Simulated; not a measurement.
**Ru: one candidate structure**

Where does Ru go from the start given, O type (P6_3/mmc, No. 194)?

Method: DFT PBE, scalar-relativistic, plane waves, PAW.

### Step 1. The starting structure

The structure is hexagonal, space group P6_3/mmc (No. 194). Conventional cell: a = 3.005 Å, b = 3.005 Å, c = 7.716 Å, α = 90.00°, β = 90.00°, γ = 120.00°. Ru (site symmetry 3m) is surrounded by 1 Ru at 1.37 Å.

As a file:

```cif
data_structure
_symmetry_space_group_name_H-M 'P 1'
_symmetry_Int_Tables_number 1
_cell_length_a 3.0053
_cell_length_b 3.0053
_cell_length_c 7.7157
_cell_angle_alpha 90.000
_cell_angle_beta 90.000
_cell_angle_gamma 120.000
_cell_volume 60.35
loop_
_atom_site_label
_atom_site_type_symbol
_atom_site_fract_x
_atom_site_fract_y
_atom_site_fract_z
_atom_site_occupancy
Ru1 Ru 0.33333 0.66667 0.16100 1
Ru2 Ru 0.66667 0.33333 0.66100 1
Ru3 Ru 0.33333 0.66667 0.33900 1
Ru4 Ru 0.66667 0.33333 0.83900 1
```

### Step 2. Quick check of gap, pressure and forces

input.yaml

```yaml
crystal:
  lattice:
    - [3.0053259382, 0.0, 0.0]
    - [-1.5026629691, 2.6026886091, 0.0]
    - [0.0, 0.0, 7.7157444678]
  atoms:
    - { symbol: Ru, position: [0.3333333333, 0.6666666667, 0.161] }
    - { symbol: Ru, position: [0.6666666667, 0.3333333333, 0.661] }
    - { symbol: Ru, position: [0.3333333333, 0.6666666667, 0.339] }
    - { symbol: Ru, position: [0.6666666667, 0.3333333333, 0.839] }
basis:
  ecutwfc: 420
kpoints:
  mp_grid: { grid: [9, 9, 4] }
hamiltonian:
  xc: pbe
scf:
  occupations: { method: gaussian, width: 0.1 }
  lower_state_search: "off"
output:
  forces: true
  stress: true
  eigenvalues: true
```

The program printed, shortened:

```text
Warning: RAYON_NUM_THREADS=1 ignored (pool sized by the plan → 1); use --threads N
[...]
Pseudopotentials: kind: paw
Pseudopotential: Ru, paw, valence charge 16, recommended cutoff 420 eV (normal), Ru.paw
Functional definition: PBE
[...]
Crystal: 4 atoms, lattice volume = 60.352 Å³
Basis set: ecut = 420 eV, 1153 PW (Γ), exchange–correlation on 48×48×108 points (8 copies of the dense FFT grid, shifted against one another)
Bands: 39, of which v1, the nominal top of the filled ones, is band 32 counted from 1 (31 counted from 0)
Symmetry: 24 space group operations
Space group: P63/mmc (ITA 194), of the structure as read, at distance tolerance 3.9e-5 Å
k-points: 36 of 324
[...]
SCF converged after 8 iterations
Free energy (F): -23448.810312 eV
[...]
E sigma→0 (E₀):  -23448.798620 eV
Entropy (-TS):   -0.023384 eV (-5.846 meV/atom)
Fermi energy:    22.362111 eV
[...]
--- Forces (eV/Å), atoms counted from 1 ---
  atom   1  Ru     0.00000000     0.00000000  -164.56738808
  atom   2  Ru     0.00000000    -0.00000000  -164.56738808
  atom   3  Ru     0.00000000     0.00000000   164.56738808
  atom   4  Ru    -0.00000000    -0.00000000   164.56738808
[...]
--- Stress (GPa, compression-positive) ---
       10.674897      -0.000000       0.000000
       -0.000000      10.674897       0.000000
        0.000000       0.000000    1218.801721
  P = ⅓ Tr σ = 413.3838 GPa (4133.838 kbar)
--- Band table (eV; the first three rows and the last of 36) ---
[...]
```

Run time: 2.6 s. Hardware: 1 thread of an x86-64 CPU, shared host; peak memory 0.41 GiB.

From the probe: pressure 413.4 GPa, largest force 164.57 eV/Å, gap on this mesh none (metal). Stress or forces are large, so a loose relaxation on a coarse mesh comes first.

### Step 3. Coarse relaxation

input.yaml, as its differences from that of step 2:

```diff
@@ -13,3 +13,3 @@
 kpoints:
-  mp_grid: { grid: [9, 9, 4] }
+  mp_grid: { grid: [6, 6, 2] }
 hamiltonian:
@@ -23 +23,6 @@
   eigenvalues: true
+relax:
+  adjacent_minimum: "off"
+  f_tol: 0.04
+  max_steps: 70
+  cell: { stress_tol: 0.4 }
```

The program printed:

```text
Warning: RAYON_NUM_THREADS=1 ignored (pool sized by the plan → 1); use --threads N
Engine: dft, x86_64-unknown-linux-gnu
Pseudopotentials: kind: paw
Pseudopotential: Ru, paw, valence charge 16, recommended cutoff 420 eV (normal), Ru.paw
Functional definition: PBE
  parameter kappa = 0.804
  parameter beta = 0.06672455060314922
  exchange = pbe_x(kappa = kappa, mu = beta*pi^2/3)
  correlation = pbe_c(beta = beta)
Crystal: 4 atoms, lattice volume = 60.352 Å³
Basis set: ecut = 420 eV, 1153 PW (Γ), exchange–correlation on 48×48×108 points (8 copies of the dense FFT grid, shifted against one another)
Bands: 39, of which v1, the nominal top of the filled ones, is band 32 counted from 1 (31 counted from 0)
Symmetry: 24 space group operations
Space group: P63/mmc (ITA 194), of the structure as read, at distance tolerance 3.9e-5 Å
k-points: 14 of 72
Non-local potential: Ru, projectors of the file, l = 0: 3, l = 1: 2, l = 2: 2, l = 3: 1
PAW form: soft (Blöchl's): semilocal exchange-correlation on the pseudo side does not see the compensation charge
PAW one-centre angular grid: Ru, 590 points (default); XC on 64 Gauss nodes
Initial density: superposition of atomic densities (neutral atoms: chi_scale 0, normalization atom), corrected by the library's trained network
Initial wavefunctions: pseudopotential atomic-orbital guess
Functional: x = pbe(κ = 0.804, μ = 0.2195149727645171), c = pbe(β = 0.06672455060314922)
SCF iter   1: F=—  HF=-23449.954168 eV  |F-HF|=—  |Δ(HF+E_count)|=         —  Δρ=9.74e-2  dr2=4.86e0  ethr=1.77e-3  ⟨swp⟩=5.4  Hψ=2448  notcnv=0  defer=3
preconditioner: auto → Kerker (q_TF=auto, 2.755 Å⁻¹)  [metal: Δε(μ)=0.081 eV  Ē_g=9.879 eV  σ=0.100 eV  W_gap=0.43  n_scr=24 (ndim 8)  ℏωp=27.0 eV  f_vac=0.000  D(μ)=2.66/eV (n_scr^D=24)]
SCF iter   2: F=—  HF=-23449.155330 eV  |F-HF|=—  |Δ(HF+E_count)|=   7.99e-1  Δρ=4.55e-2  dr2=1.26e0  ethr=1.77e-3  ⟨swp⟩=2.0  Hψ=1060  notcnv=0  defer=22
SCF iter   3: F=—  HF=-23448.876544 eV  |F-HF|=—  |Δ(HF+E_count)|=   2.79e-1  Δρ=1.29e-2  dr2=1.60e-1  ethr=1.77e-3  ⟨swp⟩=2.4  Hψ=850  notcnv=0  defer=22
SCF iter   4: F=—  HF=-23448.838238 eV  |F-HF|=—  |Δ(HF+E_count)|=   3.83e-2  Δρ=4.31e-3  dr2=7.71e-3  ethr=2.49e-4  ⟨swp⟩=2.2  Hψ=846  notcnv=0  defer=22
SCF iter   5: F=—  HF=-23448.836733 eV  |F-HF|=—  |Δ(HF+E_count)|=   1.51e-3  Δρ=1.75e-3  dr2=1.08e-3  ethr=1.20e-5  ⟨swp⟩=2.8  Hψ=1003  notcnv=0  defer=21
SCF iter   6: F=—  HF=-23448.836540 eV  |F-HF|=—  |Δ(HF+E_count)|=   1.93e-4  Δρ=3.91e-4  dr2=6.15e-5  ethr=1.69e-6  ⟨swp⟩=2.4  Hψ=709  notcnv=0  defer=21
SCF iter   7: F=—  HF=-23448.836536 eV  |F-HF|=—  |Δ(HF+E_count)|=   4.69e-6  Δρ=6.80e-5  dr2=2.28e-6  ethr=9.61e-8  ⟨swp⟩=2.5  Hψ=763  notcnv=0  defer=21
SCF iter   8: F=-23448.836536 eV  HF=-23448.836536 eV  |F-HF|=1.67e-9  |Δ(HF+E_count)|=   1.15e-7  Δρ=1.23e-5  dr2=6.45e-8  ethr=1.56e-10  ⟨swp⟩=9.2  Hψ=2856  notcnv=0
SCF 1 converged in 8 iterations: F = -23448.836536 eV  dr2 = 6.45e-8
relax step   1: F+E_penalty+E_count = -23448.83653557 eV  Δ(F+E_penalty+E_count) = +0.000e0 eV  max|allowed force component| = 1.650e2 eV/Å  Δτ_max = 0.0000 Å  P = +415.280 GPa  Ω = 60.352 Å³  (8 SCF iters, dr2 threshold 1.00e-7 eV, accepted)
Crystal: 4 atoms, lattice volume = 62.604 Å³
Basis set: ecut = 420 eV, 1191 PW (Γ), exchange–correlation on 48×48×108 points (8 copies of the dense FFT grid, shifted against one another)
Initial density: handed on by an earlier stage of this run
Initial wavefunctions: those handed on with the density
SCF iter   1: F=—  HF=-23506.779356 eV  |F-HF|=—  |Δ(HF+E_count)|=         —  Δρ=1.15e-1  dr2=5.33e0  ethr=3.10e-3  ⟨swp⟩=6.4  Hψ=2164  notcnv=0
preconditioner: auto → Kerker (q_TF=auto, 2.738 Å⁻¹)  [metal: Δε(μ)=0.024 eV  Ē_g=5.901 eV  σ=0.100 eV  W_gap=0.14  n_scr=24 (ndim 8)  ℏωp=26.5 eV  f_vac=0.000  D(μ)=6.90/eV (n_scr^D=94)]
SCF iter   2: F=—  HF=-23506.423879 eV  |F-HF|=—  |Δ(HF+E_count)|=   3.55e-1  Δρ=5.58e-2  dr2=1.48e0  ethr=3.10e-3  ⟨swp⟩=2.4  Hψ=993  notcnv=0  defer=15
SCF iter   3: F=—  HF=-23506.162526 eV  |F-HF|=—  |Δ(HF+E_count)|=   2.61e-1  Δρ=7.10e-3  dr2=1.65e-2  ethr=2.32e-3  ⟨swp⟩=2.3  Hψ=868  notcnv=0  defer=15
SCF iter   4: F=—  HF=-23506.164566 eV  |F-HF|=—  |Δ(HF+E_count)|=   2.04e-3  Δρ=1.17e-3  dr2=8.60e-4  ethr=2.58e-5  ⟨swp⟩=2.3  Hψ=1039  notcnv=0  defer=15
SCF iter   5: F=—  HF=-23506.164554 eV  |F-HF|=—  |Δ(HF+E_count)|=   1.22e-5  Δρ=3.27e-4  dr2=6.20e-5  ethr=1.34e-6  ⟨swp⟩=2.3  Hψ=885  notcnv=0  defer=15
SCF iter   6: F=—  HF=-23506.164555 eV  |F-HF|=—  |Δ(HF+E_count)|=   7.50e-7  Δρ=6.52e-5  dr2=2.07e-6  ethr=9.69e-8  ⟨swp⟩=2.0  Hψ=833  notcnv=0  defer=15
SCF iter   7: F=-23506.164555 eV  HF=-23506.164555 eV  |F-HF|=3.49e-8  |Δ(HF+E_count)|=   9.74e-8  Δρ=1.66e-5  dr2=1.28e-7  ethr=6.25e-10  ⟨swp⟩=8.9  Hψ=2374  notcnv=0
SCF 2 converged in 7 iterations: F = -23506.164555 eV  dr2 = 1.28e-7
relax step   2: F+E_penalty+E_count = -23506.16455481 eV  Δ(F+E_penalty+E_count) = -5.733e1 eV  max|allowed force component| = 1.576e1 eV/Å  Δτ_max = 0.1951 Å  P = +46.729 GPa  Ω = 62.604 Å³  energy of the carried Pulay correction = -1.910e-2 eV  (7 SCF iters, dr2 threshold 4.00e-7 eV, accepted)
Crystal: 4 atoms, lattice volume = 62.465 Å³
Basis set: ecut = 420 eV, 1193 PW (Γ), exchange–correlation on 48×48×108 points (8 copies of the dense FFT grid, shifted against one another)
iter 1 solved again at ethr=3.94e-4 eV; its pass at ethr=3.10e-3 eV (dr2=2.52e-1 eV) is discarded
SCF iter   1: F=—  HF=-23509.448526 eV  |F-HF|=—  |Δ(HF+E_count)|=         —  Δρ=2.39e-2  dr2=2.51e-1  ethr=3.94e-4  ⟨swp⟩=1.0  Hψ=2732  notcnv=0
preconditioner: auto → Kerker (q_TF=auto, 2.739 Å⁻¹)  [metal: Δε(μ)=0.043 eV  Ē_g=5.372 eV  σ=0.100 eV  W_gap=0.24  n_scr=24 (ndim 8)  ℏωp=26.6 eV  f_vac=0.000  D(μ)=7.54/eV (n_scr^D=108)]
SCF iter   2: F=—  HF=-23509.394322 eV  |F-HF|=—  |Δ(HF+E_count)|=   5.42e-2  Δρ=9.03e-3  dr2=4.65e-2  ethr=3.92e-4  ⟨swp⟩=2.9  Hψ=814  notcnv=0
SCF iter   3: F=—  HF=-23509.383380 eV  |F-HF|=—  |Δ(HF+E_count)|=   1.09e-2  Δρ=1.81e-3  dr2=1.17e-3  ethr=7.27e-5  ⟨swp⟩=2.1  Hψ=771  notcnv=0
SCF iter   4: F=—  HF=-23509.383436 eV  |F-HF|=—  |Δ(HF+E_count)|=   5.56e-5  Δρ=3.41e-4  dr2=4.50e-5  ethr=1.83e-6  ⟨swp⟩=2.1  Hψ=807  notcnv=0
SCF iter   5: F=—  HF=-23509.383420 eV  |F-HF|=—  |Δ(HF+E_count)|=   1.57e-5  Δρ=8.52e-5  dr2=3.24e-6  ethr=7.04e-8  ⟨swp⟩=2.5  Hψ=1008  notcnv=0
SCF iter   6: F=-23509.383420 eV  HF=-23509.383420 eV  |F-HF|=1.50e-8  |Δ(HF+E_count)|=   4.72e-8  Δρ=2.09e-5  dr2=1.62e-7  ethr=6.25e-10  ⟨swp⟩=5.3  Hψ=2322  notcnv=0
SCF 3 converged in 6 iterations: F = -23509.383420 eV  dr2 = 1.62e-7
relax step   3: F+E_penalty+E_count = -23509.38341993 eV  Δ(F+E_penalty+E_count) = -3.219e0 eV  max|allowed force component| = 8.065e0 eV/Å  Δτ_max = 0.0147 Å  P = +20.489 GPa  Ω = 62.465 Å³  energy of the carried Pulay correction = -1.794e-2 eV  (6 SCF iters, dr2 threshold 4.00e-7 eV, accepted)
[... from here on, the SCF cycles and remarks between the steps are left out ...]
relax step   4: F+E_penalty+E_count = -23511.64034671 eV  Δ(F+E_penalty+E_count) = -2.257e0 eV  max|allowed force component| = 3.468e0 eV/Å  Δτ_max = 0.0232 Å  P = +10.592 GPa  Ω = 59.372 Å³  energy of the carried Pulay correction = +8.539e-3 eV  (6 SCF iters, dr2 threshold 4.00e-7 eV, accepted)
relax step   5: F+E_penalty+E_count = -23512.42289371 eV  Δ(F+E_penalty+E_count) = -7.825e-1 eV  max|allowed force component| = 1.581e0 eV/Å  Δτ_max = 0.0215 Å  P = +4.755 GPa  Ω = 58.076 Å³  energy of the carried Pulay correction = +2.004e-2 eV  (6 SCF iters, dr2 threshold 4.00e-7 eV, accepted)
relax step   6: F+E_penalty+E_count = -23512.60575160 eV  Δ(F+E_penalty+E_count) = -1.829e-1 eV  max|allowed force component| = 3.924e-1 eV/Å  Δτ_max = 0.0582 Å  P = +4.426 GPa  Ω = 57.343 Å³  energy of the carried Pulay correction = +2.666e-2 eV  (6 SCF iters, dr2 threshold 4.00e-7 eV, accepted)
relax step   7: F+E_penalty+E_count = -23512.62679098 eV  Δ(F+E_penalty+E_count) = -2.104e-2 eV  max|allowed force component| = 6.898e-1 eV/Å  Δτ_max = 0.0184 Å  P = -5.697 GPa  Ω = 59.387 Å³  energy of the carried Pulay correction = +8.405e-3 eV  (6 SCF iters, dr2 threshold 4.00e-7 eV, accepted)
relax step   8: F+E_penalty+E_count = -23512.64139004 eV  Δ(F+E_penalty+E_count) = -1.460e-2 eV  max|allowed force component| = 2.636e-1 eV/Å  Δτ_max = 0.0582 Å  P = -7.932 GPa  Ω = 60.530 Å³  energy of the carried Pulay correction = -1.535e-3 eV  (6 SCF iters, dr2 threshold 4.00e-7 eV, accepted)
relax step   9: F+E_penalty+E_count = -23512.72441464 eV  Δ(F+E_penalty+E_count) = -8.302e-2 eV  max|allowed force component| = 1.280e-1 eV/Å  Δτ_max = 0.0225 Å  P = -2.559 GPa  Ω = 58.820 Å³  energy of the carried Pulay correction = +1.340e-2 eV  (6 SCF iters, dr2 threshold 4.00e-7 eV, accepted)
relax step  10: F+E_penalty+E_count = -23512.73426957 eV  Δ(F+E_penalty+E_count) = -9.855e-3 eV  max|allowed force component| = 2.802e-3 eV/Å  Δτ_max = 0.0039 Å  P = +0.529 GPa  Ω = 58.257 Å³  energy of the carried Pulay correction = +1.842e-2 eV  (6 SCF iters, dr2 threshold 4.00e-7 eV, accepted)
relax step  11: F+E_penalty+E_count = -23512.73371987 eV  Δ(F+E_penalty+E_count) = +5.497e-4 eV  max|allowed force component| = 1.115e-2 eV/Å  Δτ_max = 0.0002 Å  P = -0.026 GPa  Ω = 58.359 Å³  energy of the carried Pulay correction = +1.750e-2 eV  (6 SCF iters, dr2 threshold 4.00e-7 eV, accepted)
relax step  12: F+E_penalty+E_count = -23512.78816057 eV  Δ(F+E_penalty+E_count) = -5.444e-2 eV  max|allowed force component| = 2.198e-3 eV/Å  Δτ_max = 0.0000 Å  P = +0.281 GPa  Ω = 58.359 Å³  stress off target by 3.33e0 GPa  SCF on the basis re-selected at this cell (its energy is not comparable with the rows above)  (6 SCF iters)
relax step  13: F+E_penalty+E_count = -23512.79435644 eV  Δ(F+E_penalty+E_count) = -6.196e-3 eV  max|allowed force component| = 4.136e-3 eV/Å  Δτ_max = 0.0021 Å  P = +0.299 GPa  Ω = 58.358 Å³  energy of the carried Pulay correction = -4.866e-7 eV  (6 SCF iters, dr2 threshold 4.00e-7 eV, accepted)
relax step  14: F+E_penalty+E_count = -23512.79449787 eV  Δ(F+E_penalty+E_count) = -1.414e-4 eV  max|allowed force component| = 3.597e-3 eV/Å  Δτ_max = 0.0009 Å  P = +0.027 GPa  Ω = 58.428 Å³  energy of the carried Pulay correction = -3.092e-5 eV  (6 SCF iters, dr2 threshold 4.00e-7 eV, accepted)
Basis set: ecut = 420 eV, 1153 PW (Γ), exchange–correlation on 36×36×128 points (8 copies of the dense FFT grid, shifted against one another)
iter 1 solved again at ethr=1.01e-7 eV; its pass at ethr=3.10e-3 eV (dr2=6.49e-5 eV) is discarded
SCF iter   1: F=—  HF=-23512.794523 eV  |F-HF|=—  |Δ(HF+E_count)|=         —  Δρ=2.25e-5  dr2=4.74e-8  ethr=1.01e-7  ⟨swp⟩=3.1  Hψ=3372  notcnv=0
SCF iter   2: F=—  HF=-23512.794544 eV  |F-HF|=—  |Δ(HF+E_count)|=   2.05e-5  Δρ=9.37e-6  dr2=7.89e-9  ethr=7.40e-11  ⟨swp⟩=2.6  Hψ=1050  notcnv=0
SCF iter   3: F=—  HF=-23512.794544 eV  |F-HF|=—  |Δ(HF+E_count)|=   9.98e-9  Δρ=2.63e-6  dr2=3.38e-9  ethr=1.23e-11  ⟨swp⟩=2.0  Hψ=772  notcnv=0
iter 4 did not close the SCF: its close was put off for the readings that it lacked (scf_convergence_deferred on its scf_iter line)
SCF iter   4: F=-23512.794544 eV  HF=-23512.794544 eV  |F-HF|=1.16e-10  |Δ(HF+E_count)|=  1.02e-10  Δρ=1.16e-6  dr2=4.77e-10  ethr=5.28e-12  ⟨swp⟩=2.1  Hψ=785  notcnv=0
iter 5 did not close the SCF: its close was put off for the readings that it lacked (scf_convergence_deferred on its scf_iter line)
SCF iter   5: F=-23512.794544 eV  HF=-23512.794544 eV  |F-HF|=4.37e-11  |Δ(HF+E_count)|=  1.09e-10  Δρ=4.35e-7  dr2=1.55e-11  ethr=1.00e-12  ⟨swp⟩=2.0  Hψ=785  notcnv=0
SCF iter   6: F=-23512.794544 eV  HF=-23512.794544 eV  |F-HF|=0.00e0  |Δ(HF+E_count)|=  3.64e-11  Δρ=1.18e-7  dr2=1.57e-12  ethr=1.00e-12  ⟨swp⟩=1.9  Hψ=1228  notcnv=0
SCF 15 converged in 6 iterations: F = -23512.794544 eV  dr2 = 1.57e-12
relax step  15: F+E_penalty+E_count = -23512.79454398 eV  Δ(F+E_penalty+E_count) = -4.610e-5 eV  max|allowed force component| = 3.600e-3 eV/Å  Δτ_max = 0.0000 Å  P = +0.025 GPa  Ω = 58.428 Å³  stress off target by 3.80e-2 GPa  SCF on the basis re-selected at this cell (its energy is not comparable with the rows above)  (6 SCF iters)
basis re-selected at this cell: Δ(F+E_penalty+E_count) = -4.610e-5 eV, ΔP = -0.002 GPa vs the last step (what re-selecting the basis moved, of the pressure what is left beyond the Pulay correction that the steps carried, after the strain that the cell walked since its last selection, with what the two solves' SCF thresholds leave and, on support functions, any second-order correction that the steps lacked; it is no measure of the basis error at this ecutwfc). The dense FFT grid was sized anew with the basis: this SCF ran on 18×18×64 points, the steps before it on 20×20×64, so part of this shift can come from that change (see relax.cell in the input reference). This SCF's stress stands 3.80e-2 GPa from its target on what of the cell is left free (relax.cell.stress_tol is 4.00e-1 GPa) and its largest allowed force component is 3.60e-3 eV/Å (relax.f_tol is 4.00e-2 eV/Å): within both
SCF converged after 6 iterations
Free energy (F): -23512.794544 eV
Harris-Foulkes:  -23512.794544 eV  (|F-HF|=0.00e0)
Internal energy: -23512.760340 eV  (E = F + TS)
E sigma→0 (E₀):  -23512.777442 eV
Entropy (-TS):   -0.034204 eV (-8.551 meV/atom)
Fermi energy:    21.410538 eV
--- Per-component energies (eV) ---
  E_band       = -327.140815
  E_kinetic    = 2056.902451
  E_local      = -5559.476770  (includes V_loc(G=0)·N_el)
  E_nonlocal   = 1375.515312
  E_hartree    = 1821.540613
  E_xc         = -760.404628
  E_vxc        = -954.445449  (∫ρ·V_xc dr)
  E_paw        = -13844.244663  (= ΣΔE_a)
  E_vpaw       = -888.716838  (= ΣTr[D̂ρ^β])
  E_aug_tail   = -0.000755  (compensation charges beyond the density's cutoff)
  E_ewald      = -8602.591900
  E_smearing   = -0.034204  (= −TS)
  E_closure    = -0.000000  (closes the sum)
  Σ components = -23512.794544   (vs F -23512.794544, Δ=0.00e0)
--- Forces (eV/Å), atoms counted from 1 ---
  atom   1  Ru     0.00000000     0.00000000     0.00360012
  atom   2  Ru     0.00000000    -0.00000000     0.00360012
  atom   3  Ru     0.00000000     0.00000000    -0.00360012
  atom   4  Ru     0.00000000    -0.00000000    -0.00360012
  max |Σ_I F_I| component: 4.63e-18 eV/Å
--- Stress (GPa, compression-positive) ---
        0.038010       0.000000       0.000000
       -0.000000       0.038010       0.000000
        0.000000       0.000000       0.000066
  P = ⅓ Tr σ = 0.0254 GPa (0.254 kbar)
--- Band table (eV; the first three rows and the last of 14) ---
  k-point 0: bands = ["-51.4386", "-51.3876", "-51.3152", "-51.2630", "-21.8613", "-21.4404", "-21.2123", "-21.0038", "-21.0038", "-20.9670", "-20.9670", "-20.9023", "-20.9023", "-20.8649", "-20.8649", "-20.7681", "13.9989", "15.3551", "15.5032", "16.1251", "17.8221", "17.8650", "18.9615", "18.9615", "19.1419", "19.1419", "19.2200", "19.2200", "19.4739", "19.4739", "20.0706", "20.8691", "20.8691", "21.7756", "21.7756", "22.0049", "22.0049", "22.1043", "23.1818"]
  k-point 1: bands = ["-51.4183", "-51.4183", "-51.2839", "-51.2839", "-21.7152", "-21.7152", "-20.9886", "-20.9886", "-20.9886", "-20.9886", "-20.9259", "-20.9259", "-20.8803", "-20.8803", "-20.8803", "-20.8803", "14.5153", "14.5153", "15.8242", "15.8242", "18.0693", "18.0693", "19.0589", "19.0589", "19.0589", "19.0589", "19.3240", "19.3240", "19.3240", "19.3240", "20.8932", "20.8932", "21.1699", "21.1699", "21.1699", "21.1699", "22.7586", "22.7586", "22.7586"]
  k-point 2: bands = ["-51.4030", "-51.3524", "-51.2940", "-51.2424", "-21.8058", "-21.4093", "-21.3111", "-21.1817", "-21.1183", "-21.0861", "-21.0613", "-21.0308", "-21.0236", "-20.9393", "-20.9009", "-20.7616", "14.9379", "16.1580", "16.2859", "16.9041", "17.1968", "17.9384", "18.4274", "18.6036", "19.0708", "19.1246", "19.4161", "19.5507", "19.7534", "19.8971", "19.9065", "20.1408", "20.7848", "21.1459", "21.1739", "21.6148", "22.0544", "23.2559", "23.4048"]
  k-point 13: bands = ["-51.2481", "-51.2481", "-51.1986", "-51.1986", "-21.6280", "-21.6280", "-21.5889", "-21.5889", "-21.5740", "-21.5740", "-21.3661", "-21.3661", "-21.2260", "-21.2260", "-20.9222", "-20.9222", "16.7906", "16.7906", "17.2890", "17.2890", "17.5977", "17.5977", "18.2669", "18.2669", "18.3060", "18.3060", "20.0326", "20.0326", "20.1722", "20.1722", "21.1787", "21.1787", "21.5650", "21.5650", "23.2878", "23.2878", "29.1683", "29.1683", "29.5526"]
--- Relaxed structure (13 steps of the walk, 13 accepted, 2 SCFs on fresh bases) ---
  F+E_penalty+E_count = -23512.79454398 eV   max|allowed force component| = 3.600e-3 eV/Å   (the final SCF, on the basis selected at the relaxed cell)
  cell:  # Å, volume = 58.4282 Å³
    - [2.691304288889253, 2.8804911357505897e-33, 0.0]
    - [-1.3456521444446266, 2.3307378834921066, 0.0]
    - [0.0, 0.0, 9.314640748727793]
  atoms:
    - { symbol: Ru, position: [0.33333333333333337, 0.6666666666666667, 0.11253899293073417] }
    - { symbol: Ru, position: [0.6666666666666667, 0.33333333333333337, 0.6125389929307344] }
    - { symbol: Ru, position: [0.33333333333333337, 0.6666666666666667, 0.3874610070692658] }
    - { symbol: Ru, position: [0.6666666666666667, 0.33333333333333337, 0.8874610070692656] }
```

It took 17 s on 1 thread of an x86-64 CPU, shared host; peak memory 0.39 GiB.

Step by step:

```csv
step,energy from step 1 (eV/cell),largest force component (eV/Å),pressure (GPa),volume (Å³)
1,0.0000,164.9720,415.28,60.35
2,-57.3280,15.7626,46.73,62.60
3,-60.5469,8.0655,20.49,62.46
4,-62.8038,3.4684,10.59,59.37
5,-63.5864,1.5812,4.75,58.08
6,-63.7692,0.3924,4.43,57.34
7,-63.7903,0.6898,-5.70,59.39
8,-63.8049,0.2636,-7.93,60.53
9,-63.8879,0.1280,-2.56,58.82
10,-63.8977,0.0028,0.53,58.26
11,-63.8972,0.0111,-0.03,58.36
12,-63.9516,0.0022,0.28,58.36
13,-63.9578,0.0041,0.30,58.36
14,-63.9580,0.0036,0.03,58.43
15,-63.9580,0.0036,0.03,58.43
```

Step 1 is the start. Steps 12, 15 each repeat the geometry before them on a plane-wave basis chosen anew, so the energy can jump there without any move.

|  | before | after | change |
| --- | --- | --- | --- |
| a (Å) | 3.005 | 2.691 | -10.4 % |
| b (Å) | 3.005 | 2.691 | -10.4 % |
| c (Å) | 7.716 | 9.315 | +20.7 % |
| volume (Å³/atom) | 15.09 | 14.61 | -3.2 % |
| shortest distance (Å) | 1.373 | 2.561 | +86.5 % |
| space group (0.01 Å) | P6_3/mmc | P6_3/mmc | same |

The run keeps the 24 symmetry operations of the start, so it could not have lowered the symmetry.

[end of part 1 of 3]
